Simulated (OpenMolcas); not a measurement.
# Pr³⁺ among point charges: CASSCF levels and susceptibility

How does a field of 4 point charges split the states of Pr³⁺, and what χT follows?

The numbers are computed with OpenMolcas 26.06 (state-averaged CASSCF, spin-orbit coupling by RASSI with atomic mean-field integrals), except any that are marked as measured or tabulated.

### Step 1. What is computed

```
Species                           : Pr³⁺ (praseodymium, Z = 59, 56 electrons)
Basis                             : ANO-RCC-VTZP [8s7p5d3f2g1h], 104 functions
Scalar Hamiltonian                : DKH2, point nucleus
Inactive shells                   : 1s 2s 2p 3s 3p 3d 4s 4p 4d 5s 5p
Active space                      : 2 electrons in 7 orbitals (4f)
Some configurations of this space : 4f2
Orbitals                          : optimised for the highest spin of each parity, averaged over all roots
```

Outer shells as boxes (Hund's rule):

4f2
```
4f [↑ ][↑ ][  ][  ][  ][  ][  ]
```

The ion sits among 4 point charges of -2 e arranged as a tetrahedron (Td), 2.3 Å from the ion.

Each step is its own input file, run in one work folder so that later steps find the files of earlier ones. Labels, J, g values, rates, χT and fits are worked out afterwards by a script from the matrices that RASSI stores.

### Step 2. Basis and integrals

The input, a.inp:

```
&GATEWAY
Coord
1

Pr 0.0 0.0 0.0
Basis=ANO-RCC-VTZP
Group=NoSym
NoMove
AngMom=0.0 0.0 0.0
AMFI
XField
4 Angstrom 0
1.327906 1.327906 1.327906 -2.000000
1.327906 -1.327906 -1.327906 -2.000000
-1.327906 1.327906 -1.327906 -2.000000
-1.327906 -1.327906 1.327906 -2.000000
&SEWARD
```

Command:

```console
> OMP_NUM_THREADS=1 MOLCAS_MEM=2252 MOLCAS_PROJECT=a pymolcas a.inp > a.log
```

The log of the run:

```text
Basis set label: PR.ANO-RCC...8S7P5D3F2G1H.

      Electronic valence basis set:
      ------------------
      Associated Effective Charge  59.000000 au
      Associated Actual Charge     59.000000 au
      Nuclear Model: Point charge

      Shell  nPrim  nBasis  Cartesian Spherical Contaminant
         s      25       8        X
         p      22       7        X
         d      15       5                 X
         f      11       3                 X
         g       4       2                 X
         h       2       1                 X
                  Relativistic Douglas-Kroll-Hess integrals:
                    - DKH order of Hamiltonian: 2
                    - DKH order of Properties : 0
                  Atomic mean-field integrals
```

### Step 3. Reference wave functions, triplets, 21 roots

The input, a.inp:

```
&RASSCF
FileOrb=start.orb
Symmetry=1
Spin=3
nActEl=2 0 0
Inactive=27
Ras2=7
CIRoot=21 21 1
SDav=21
CIMx=300
Iter=120 100
PrWF=0.3
OrbListing=Nothing
MaxOrb=0
>>> COPY $Project.JobIph JOB001
```

start.orb holds the contracted functions of the basis, ordered by shell, or the orbitals of the step before.

The log of the run (excerpt; [...] marks lines left out):

```text
[...]
      Number of active orbitals                  7
[...]
      Spin quantum number                      1.0
[...]
      Active orbitals                            7
[...]
      Number of CSFs                            21
      Number of root(s) required                21
[...]
      Convergence after 10 iterations
[...]
      Natural orbitals and occupation numbers for root  1
      sym 1:   0.035382  -0.000000   0.665296   0.035382   0.665296   0.299322   0.299322
      Natural orbitals and occupation numbers for root  2
      sym 1:   0.661907   0.661907   0.298504   0.039589   0.039589   0.298504  -0.000000
      Natural orbitals and occupation numbers for root  3
      sym 1:   0.675055  -0.000000   0.261598   0.063348   0.675055   0.063348   0.261598
::    RASSCF root number  1 Total energy:  -9234.02799599
::    RASSCF root number  2 Total energy:  -9234.02799599
::    RASSCF root number  3 Total energy:  -9234.02799599
[...]
::    RASSCF root number 18 Total energy:  -9233.99927039
::    RASSCF root number 19 Total energy:  -9233.90025150
::    RASSCF root number 20 Total energy:  -9233.90025150
::    RASSCF root number 21 Total energy:  -9233.90025150
```

### Step 4. Reference wave functions, singlets, 28 roots

The input, a.inp:

```
&RASSCF
FileOrb=start.orb
Symmetry=1
Spin=1
nActEl=2 0 0
Inactive=27
Ras2=7
CIRoot=28 28 1
SDav=28
CIMx=300
Iter=120 100
PrWF=0.3
OrbListing=Nothing
MaxOrb=0
CIOnly
>>> COPY $Project.JobIph JOB002
```

The log of the run (excerpt; [...] marks lines left out):

```text
[...]
      Number of active orbitals                  7
[...]
      Spin quantum number                      0.0
[...]
      Active orbitals                            7
[...]
      Number of CSFs                            28
      Number of root(s) required                28
[...]
      Natural orbitals and occupation numbers for root  1
      sym 1:   0.019667   0.789123   0.000051   0.016328   0.170640   0.196387   0.807805
      Natural orbitals and occupation numbers for root  2
      sym 1:   0.000808   0.012007   0.831448   0.025736   0.755773   0.239257   0.134972
      Natural orbitals and occupation numbers for root  3
      sym 1:   0.699161   0.307391   0.005969   0.846606   0.023896   0.113875   0.003102
::    RASSCF root number  1 Total energy:  -9233.99722511
::    RASSCF root number  2 Total energy:  -9233.99722511
::    RASSCF root number  3 Total energy:  -9233.99722511
[...]
::    RASSCF root number 25 Total energy:  -9233.90961910
::    RASSCF root number 26 Total energy:  -9233.90961910
::    RASSCF root number 27 Total energy:  -9233.90917692
::    RASSCF root number 28 Total energy:  -9233.74442836
```

CIOnly: the orbitals of an earlier block are kept, and only the CI is solved.

### Step 5. State interaction with spin-orbit coupling

The input, a.inp:

```
&RASSI
NrOfJobIphs=2 21 27
1 2 3 4 5 6 7 8 9 10 11 12 13 14 15 16 17 18 19 20 21
1 2 3 4 5 6 7 8 9 10 11 12 13 14 15 16 17 18 19 20 21 22 23 24 25 26 27
IphNames
JOB001
JOB002
EJob
SpinOrbit
DIPRint=1.0
SOCoupling=1000.0
Subsets=2
Property=9
'ANGMOM' 1 'ANGMOM' 2 'ANGMOM' 3 'MLTPL  1' 1 'MLTPL  1' 2 'MLTPL  1' 3
'AMFI' 1 'AMFI' 2 'AMFI' 3
SOProperty=3
'ANGMOM' 1 'ANGMOM' 2 'ANGMOM' 3
```

The log of the run (excerpt; [...] marks lines left out):

```text
SPIN-FREE ENERGIES:
  (Shifted by EMIN (a.u.) =      -9234.0279959892)
 SF State       Relative EMIN(au)   Rel lowest level(eV)    D:o, cm**(-1)      L_eff
     1             0.0000000000        0.0000000000              0.0000         5.0
     2             0.0000000000        0.0000000000              0.0000         5.0
     3             0.0000000000        0.0000000000              0.0000         5.0
     4             0.0002980750        0.0081110352             65.4199         5.0
     5             0.0002980750        0.0081110352             65.4199         5.0
     6             0.0016102397        0.0438168551            353.4068         5.0
     7             0.0016102397        0.0438168551            353.4068         5.0
     8             0.0016102397        0.0438168551            353.4068         5.0
     9             0.0020574806        0.0559869002            451.5648         5.0
    10             0.0020574806        0.0559869002            451.5648         5.0
[...]
Eigenvalues of complex Hamiltonian:
   -----------------------------------
  (Shifted by EMIN (a.u.) =      -9234.0279959892)
 SO State       Relative EMIN(au)   Rel lowest level(eV)    D:o, cm**(-1)     J-value
     1            -0.0121231251        0.0000000001              0.0000         3.0
     2            -0.0121231251        0.0000000000              0.0000         3.4
     3            -0.0121231251        0.0000000000              0.0000         3.1
     4            -0.0110971112        0.0279192589            225.1840         3.5
     5            -0.0110971112        0.0279192589            225.1840         2.9
     6            -0.0107056861        0.0385704789            311.0919         1.6
     7            -0.0107056861        0.0385704790            311.0919         3.8
     8            -0.0107056861        0.0385704789            311.0919         3.8
     9            -0.0102036659        0.0522311462            421.2726         3.2
    10            -0.0014616941        0.2901123166           2339.9136         4.2
    11            -0.0014616941        0.2901123166           2339.9136         3.5
[...]
```

These steps: 15 s of run time, 1 thread of Arm Neoverse V2, shared host.

States without spin-orbit coupling:

```tsv
state	degeneracy	E (cm-1)	free-ion L (%)
3T1	3	0	H (100)
3E	2	65	H (100)
3T2	3	353	H (100)
3T1	3	452	H (100)
3A2	1	5986	F (100)
3T2	3	6175	F (100)
3T1	3	6305	F (100)
1T2	3	6753	G (100)
1E	2	7070	G (100)
1T1	3	7189	G (100)
1A1	1	7347	G (100)
1E	2	20904	D (100)
1T2	3	21417	D (100)
1E	2	25371	I (100)
1T2	3	25399	I (100)
1A2	1	25482	I (100)
1T2	3	25876	I (100)
1T1	3	25981	I (100)
1A1	1	26078	I (100)
3T1	3	28037	P (100)
```

With spin-orbit coupling:

```tsv
E (cm-1)	Degeneracy	Label	2S+1	J	abs mJ (%)
0.0	3	T2	3	3.99	3 (58)
225.2	2	E	3	4.00	2 (50)
311.1	3	T1	3	4.00	1 (58)
421.3	1	A1	3	4.00	0 (58)
2340	3	T1	3	4.99	3 (57)
2380	2	E	3	4.99	2 (50)
2547	3	T2	3	5.00	2 (33)
2631	3	T1	3	5.00	5 (35)
4659	1	A1	3	5.99	4 (87)
4723	3	T1	3	5.99	4 (33)
4792	3	T2	3	5.99	5 (40)
5007	1	A2	3	5.99	2 (69)
5066	3	T2	3	5.99	1 (54)
5084	2	E	3	5.99	0 (44)
6956	3	T2	3	2.02	1 (66)
7041	2	E	3	2.01	2 (50)
8245	3	T2	3	3.84	3 (53)
8427	1	A2	3	3.01	2 (100)
8446	3	T1	3	3.23	3 (35)
8494	3	T2	3	3.19	1 (36)
8496	2	E	1	4.00	2 (50)
8601	3	T1	3	3.81	1 (51)
8666	1	A1	3	4.01	0 (58)
11364	3	T2	3	4.00	3 (58)
```

Powder χT (cm³ K/mol): 1.01 at 2 K, 1.02 at 5 K, 1.04 at 10 K, 1.07 at 20 K, 1.16 at 50 K, 1.31 at 100 K, 1.41 at 150 K, 1.48 at 200 K, 1.53 at 250 K, 1.56 at 300 K.

Stevens parameters of the J = 4 multiplet, 421 cm⁻¹ wide (cm⁻¹): B40 = 1.295e-01, B44 = 6.474e-01, B60 = -5.946e-05, B64 = 1.199e-03.

Orbitals of the lowest block (energies include the constant potential of the surroundings):

```tsv
shell	space	energy (hartree)	mean occupation	⟨r²⟩ (bohr²)
1s	inactive	-1548.2839	2.000	0.000755
2s	inactive	-252.6832	2.000	0.0124
2p	inactive	-226.1605	6.000	0.00995
3s	inactive	-55.7379	2.000	0.0840
3p	inactive	-47.1010	6.000	0.0840
3d	inactive	-34.8007	10.000	0.0717
4s	inactive	-11.2746	2.000	0.435
4p	inactive	-8.3332	6.000	0.490
4d	inactive	-3.9622	10.000	0.607
4f	RAS2		2.000	1.22
5s	inactive	-0.9531	2.000	2.49
5p	inactive	-0.1117	6.000	3.25
```

### Step 6. Outcome

```
                                            quantity                            value
                                              method                           CASSCF
                              spin-free ground state  3T1, 3-fold in its orbital part
first state of the same spin within the active space                  3E at 65.4 cm⁻¹
                                        lowest level                        3-fold T2
                                          next level                       225.2 cm⁻¹
                                         χT at 300 K                   1.56 cm³ K/mol
                           effective moment at 300 K                          3.53 μB
```

In words: The spin-free ground state (3T1) comes to 100 % from free-ion H terms and keeps the highest spin of the shell. The singlets rest on orbitals optimised for another spin in at least one step, which raises them against the optimised states. Not all states of the active space went into the spin-orbit step. Point charges carry no covalency, so the field is a model and not that of real ligands.
